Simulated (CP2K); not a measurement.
# Si2H4F2 (SMILES F[SiH](F)[SiH3]) at GFN1-xTB

What is the vertical ionisation energy of Si2H4F2 at GFN1-xTB? 

The results are computed with CP2K 2026.2.

3 further runs of the same task are left out: 1 that didn't finish, 2 set aside as unsound or not needed.

**1. The system as given**

Si2H4F2 has 8 atoms, charge 0, and is taken as a singlet. SMILES: `F[SiH](F)[SiH3]`. The shape is that of a PBE0-D4/def2-TZVP optimisation.

Bond lengths: F1–Si2 1.593 Å, Si2–F3 1.593 Å, Si2–Si4 2.342 Å, Si2–H5 1.482 Å, Si4–H6 1.486 Å, Si4–H7 1.486 Å, Si4–H8 1.485 Å. Some angles: F1–Si2–F3 107.0°, F1–Si2–Si4 109.5°, F3–Si2–Si4 109.5°, F1–Si2–H5 107.3°, F3–Si2–H5 107.3°, Si4–Si2–H5 115.9°, Si2–Si4–H6 109.0°, Si2–Si4–H7 109.1°, Si2–Si4–H8 110.0°, H6–Si4–H7 109.2°.

**2. Energy and gradient at GFN1-xTB**

mol.inp

```
&FORCE_EVAL
   METHOD QS
   &DFT
      ! Quickstep
      &QS
         METHOD XTB
         EPS_DEFAULT 1.0E-10
         &XTB
            GFN_TYPE TBLITE
            &TBLITE
               METHOD GFN1
            &END TBLITE
            CHECK_ATOMIC_CHARGES F
         &END XTB
      &END QS
      &POISSON
         PERIODIC NONE
         POISSON_SOLVER ANALYTIC
      &END POISSON
      ! self-consistent field
      &SCF
         SCF_GUESS ATOMIC
         EPS_SCF 1.0E-06
         MAX_SCF 150
         ADDED_MOS 8
         &DIAGONALIZATION
            ALGORITHM STANDARD
         &END DIAGONALIZATION
         &MIXING
            METHOD DIRECT_P_MIXING
            ALPHA 0.4
         &END MIXING
      &END SCF
      &PRINT
         &MOMENTS
            PERIODIC F
            REFERENCE COM
            MAX_MOMENT 1
         &END MOMENTS
         &MO ON
            ENERGIES T
            OCCUPATION_NUMBERS T
            NDIGITS 6
            &EACH
               QS_SCF 0
            &END EACH
            ADD_LAST NUMERIC
         &END MO
         &HIRSHFELD OFF
         &END HIRSHFELD
      &END PRINT
   &END DFT
   &SUBSYS
      ! vacuum box
      &CELL
         ABC 16.1 14.7 15.4
         PERIODIC NONE
      &END CELL
      &COORD
         F      0.971900    -1.046400     1.729500
         Si     1.061800    -0.320500     0.314000
         F      1.618700    -1.392500    -0.725000
         Si    -1.075200     0.372800    -0.346900
         H      2.081000     0.748800     0.431800
         H     -1.595200     1.352300     0.642900
         H     -0.983200     1.025300    -1.679300
         H     -1.987700    -0.796800    -0.422700
      &END COORD
      &TOPOLOGY
         &CENTER_COORDINATES
         &END CENTER_COORDINATES
      &END TOPOLOGY
   &END SUBSYS
   ! extra output
   &PRINT
      &FORCES ON
      &END FORCES
   &END PRINT
&END FORCE_EVAL
&GLOBAL
   PROJECT_NAME mol
   RUN_TYPE ENERGY_FORCE
   PRINT_LEVEL MEDIUM
&END GLOBAL
```

Run with:

```console
$ OMP_NUM_THREADS=1 cp2k.psmp -i mol.inp > mol.out 2>&1
```

Standard output (excerpt; [...] marks lines left out):

```text
CP2K| version string:                                       CP2K version 2026.2
[...]
 GLOBAL| Method name                                                        CP2K
[...]
 GLOBAL| Run type                                                   ENERGY_FORCE
[...]
                             - Atoms:                                          8
[...]
                             - Spherical basis functions:                     34
[...]
 Number of electrons:                                                         26
[...]
  *** SCF run converged in    14 steps ***
[...]
  Fermi energy:                                                -0.28571388510157
[...]
 TB_DIPOLE| Moment [Debye]         -0.56167560       1.59395491      -0.37256935
 TB_DIPOLE| Derivative [a.u.]       0.00000000       0.00000000       0.00000000
[...]
 ENERGY| Total FORCE_EVAL ( QS ) energy [hartree]            -16.304276816876548
 FORCES| Atomic forces [hartree/bohr]
 FORCES|   Atom     x               y               z               |f|
 FORCES|      1  3.65603630E-03  5.32701007E-04  1.74336783E-04   3.69875183E-03
 FORCES|      2 -1.93484006E-03  8.51915751E-03 -1.73633522E-03   8.90699224E-03
 FORCES|      3  3.30077097E-03  7.37550981E-04  1.50431476E-03   3.70162577E-03
 FORCES|      4  4.60901355E-03 -2.24796662E-03  1.53291425E-03   5.35221318E-03
 FORCES|      5 -1.66793201E-03 -1.00135422E-02  9.72127150E-04   1.01979437E-02
 FORCES|      6 -2.11648662E-03 -4.59532537E-03 -8.32824702E-03   9.74454870E-03
 FORCES|      7 -6.18792158E-03 -2.41891873E-03  7.12634696E-03   9.74301608E-03
 FORCES|      8  3.41359448E-04  9.48634340E-03 -1.24545766E-03   9.57383947E-03
 FORCES| Sum    -3.79470760E-19 -7.63278329E-17 -1.32055825E-16
 FORCES| Total atomic force                                       1.52528105E-16
[...]
```

Wall time 0.28 s (1 thread of Arm Neoverse V1, shared host).

**3. The doublet cation, same level**

qs.inp

```
&GLOBAL
  PROJECT_NAME qs
  RUN_TYPE ENERGY_FORCE
  PRINT_LEVEL MEDIUM
&END GLOBAL

&FORCE_EVAL
  METHOD Quickstep
  &DFT
    CHARGE 1
    MULTIPLICITY 2
    UKS T
    ! Quickstep
    &QS
      METHOD XTB
      EPS_DEFAULT 1.0E-10
      &XTB
        GFN_TYPE TBLITE
        &TBLITE
          METHOD GFN1
        &END TBLITE
        CHECK_ATOMIC_CHARGES F
      &END XTB
    &END QS
    &POISSON
      PERIODIC NONE
      POISSON_SOLVER ANALYTIC
    &END POISSON
    &SCF
      SCF_GUESS ATOMIC
      EPS_SCF 1.0E-06
      MAX_SCF 150
      ADDED_MOS 4
      &DIAGONALIZATION
        ALGORITHM STANDARD
      &END DIAGONALIZATION
      &MIXING
        METHOD DIRECT_P_MIXING
        ALPHA 0.4
      &END MIXING
    &END SCF
    &PRINT
      &MOMENTS
        PERIODIC F
        REFERENCE COM
        MAX_MOMENT 1
      &END MOMENTS
      &MO ON
        ENERGIES T
        OCCUPATION_NUMBERS T
        NDIGITS 6
        &EACH
          QS_SCF 0
        &END EACH
        ADD_LAST NUMERIC
      &END MO
      &HIRSHFELD OFF
      &END HIRSHFELD
    &END PRINT
  &END DFT
  ! structure
  &SUBSYS
    ! box in angstrom
    &CELL
      ABC 16.1 14.7 15.4
      PERIODIC NONE
    &END CELL
    &COORD
      F      0.971900    -1.046400     1.729500
      Si     1.061800    -0.320500     0.314000
      F      1.618700    -1.392500    -0.725000
      Si    -1.075200     0.372800    -0.346900
      H      2.081000     0.748800     0.431800
      H     -1.595200     1.352300     0.642900
      H     -0.983200     1.025300    -1.679300
      H     -1.987700    -0.796800    -0.422700
    &END COORD
    &TOPOLOGY
      &CENTER_COORDINATES
      &END CENTER_COORDINATES
    &END TOPOLOGY
  &END SUBSYS
  ! extra output
  &PRINT
    &FORCES ON
    &END FORCES
  &END PRINT
&END FORCE_EVAL
```

Run with:

```console
$ OMP_NUM_THREADS=1 cp2k.psmp qs.inp > qs.out
```

Standard output (excerpt; [...] marks lines left out):

```text
CP2K| version string:                                       CP2K version 2026.2
[...]
 GLOBAL| Method name                                                        CP2K
[...]
 GLOBAL| Run type                                                   ENERGY_FORCE
[...]
                             - Atoms:                                          8
[...]
                             - Spherical basis functions:                     34
[...]
 Number of electrons:                                                         13
[...]
  *** SCF run converged in    21 steps ***
[...]
  Fermi energy:                                                -0.61372720961094
[...]
 TB_DIPOLE| Moment [Debye]         -2.33614526       4.20473835      -1.20825518
 TB_DIPOLE| Derivative [a.u.]       0.00000000       0.00000000       0.00000000
[...]
 ENERGY| Total FORCE_EVAL ( QS ) energy [hartree]            -15.791356385089541
 FORCES| Atomic forces [hartree/bohr]
 FORCES|   Atom     x               y               z               |f|
 FORCES|      1 -1.37964192E-03  7.93611313E-03 -1.09075463E-02   1.35594937E-02
 FORCES|      2  2.72010349E-02 -1.77881090E-02  9.65122582E-03   3.39036765E-02
 FORCES|      3 -5.94962381E-03  1.03962998E-02  6.41625633E-03   1.35885768E-02
 FORCES|      4 -2.49463130E-02  7.81875031E-03 -7.67527678E-03   2.72463074E-02
 FORCES|      5 -5.63350913E-03 -4.88170702E-03 -7.96553295E-04   7.49679836E-03
 FORCES|      6  3.50175332E-03 -3.19646907E-03 -1.53950734E-03   4.98495473E-03
 FORCES|      7  2.09324671E-03 -2.44312920E-03  3.80736246E-03   4.98463349E-03
 FORCES|      8  5.11305301E-03  2.15825099E-03  1.04403913E-03   5.64724501E-03
 FORCES| Sum    -3.46944695E-18 -7.76288755E-17 -2.81892565E-18
 FORCES| Total atomic force                                       7.77574802E-17
[...]
```

It took 0.32 s on 1 thread of Arm Neoverse V1, shared host.

**4. Outcome**

At GFN1-xTB:

```
                                                  quantity         value
                             singlet Si2H4F2: total energy  -16.30428 Eh
singlet Si2H4F2: dipole moment (from atomic charges alone)        1.73 D
                              singlet Si2H4F2: HOMO energy     -11.41 eV
                              singlet Si2H4F2: LUMO energy      -6.88 eV
                            singlet Si2H4F2: HOMO–LUMO gap       4.53 eV
                 singlet Si2H4F2: largest force on an atom    0.524 eV/Å
                              doublet cation: total energy  -15.79136 Eh
        doublet cation: HOMO energy (highest over α and β)     -16.85 eV
         doublet cation: LUMO energy (lowest over α and β)     -16.55 eV
                  doublet cation: largest force on an atom    1.743 eV/Å
        vertical ionisation energy (to the doublet cation)     13.957 eV
```

**Reading.** Removing an electron at fixed nuclei costs 13.96 eV (322 kcal/mol). The largest force (singlet Si2H4F2) is 0.52 eV/Å: the shape isn't a stationary point for this species at this level. xTB total energies overstate such differences by several eV unless an empirical shift is taken off; none is applied here. The dipole (singlet Si2H4F2) comes from point charges on the atoms alone, without atomic dipoles, so it is partial.
